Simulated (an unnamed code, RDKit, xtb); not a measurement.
**C4H7NO2S: which of the isomers drawn lies lowest?**

A sample of isomers of C4H7NO2S is drawn. Aim: find which of them has the lowest free energy at 298.15 K, then its properties. The sample is small against all isomers, and the most stable one of this formula need not be in it.

Plan: many cheap relaxations first (GFN2-xTB), then density-functional screening, relaxation at B3LYP/def2-SVP, vibrations (at GFN2-xTB) and a final energy. The numbers are computed, not measured.

### Step 1. Possible bonding patterns

Isomers were taken from a list of plausible structures; this is a sample, not all of them. That gives 14 candidates.

| label | SMILES | spin |
| --- | --- | --- |
| c213 | COC[S@](=O)CC#N | singlet |
| c286 | C=C(C=N)S(C)(=O)=O | singlet |
| c353 | CS(=O)(=O)CCC#N | singlet |
| c375 | CNC(=S)CC(=O)O | singlet |
| c482 | C=C(/C=N\C)[SH](=O)=O | singlet |
| c540 | C=NC(=C)S(C)(=O)=O | singlet |
| c553 | CC(=O)[C@H](S)C(N)=O | singlet |
| c648 | N[C@@H]1C=CS(=O)(=O)C1 | singlet |
| c698 | CS(=O)(=O)/C=C/C=N | singlet |
| c755 | C[S@](=O)/C=C\C(N)=O | singlet |
| c772 | C=CC(=N)S(C)(=O)=O | singlet |
| c791 | C=N/C=C/S(C)(=O)=O | singlet |
| c926 | C=C(C(N)=O)[S@](C)=O | singlet |
| c995 | CC(=S)OCC(N)=O | singlet |

Candidates are built by distance geometry, with a force field where one applies, in up to four conformers (letters a to d).

**Question.** With final energies at CCSD(T)/def2-SVP + MP2/def2-TZVPP - MP2/def2-SVP, which structure will this search put lowest in free energy, and by what margin?

| quantity | value |
| --- | --- |
| lowest structure found | CNC(=S)CC(=O)O, singlet |
| next finalist | CC(=O)[C@H](S)C(N)=O, singlet, 1.7 kcal/mol higher in G |
| share at equilibrium, among the finalists | 94.5 % |

`CNC(=S)CC(=O)O` comes out lowest. The margin, 1.7 kcal/mol, is modest. GFN2-xTB, r2SCAN-D4/def2-SVP, B3LYP/def2-SVP, HF/def2-SVP and MP2/def2-SVP already put its bonding pattern lowest among the structures in one piece; HF/STO-3G favours the singlet CC(=O)[C@H](S)C(N)=O (c553c, not a finalist). 5 minima inside the window were never screened. The search is not exhaustive (a finite list of starts, one conformer a finalist), so a lower isomer can't be ruled out. Only 14 drawn patterns were tried, so whole families of isomers are missing, and the result ranks this sample alone.

One program was a development build of the unnamed code.
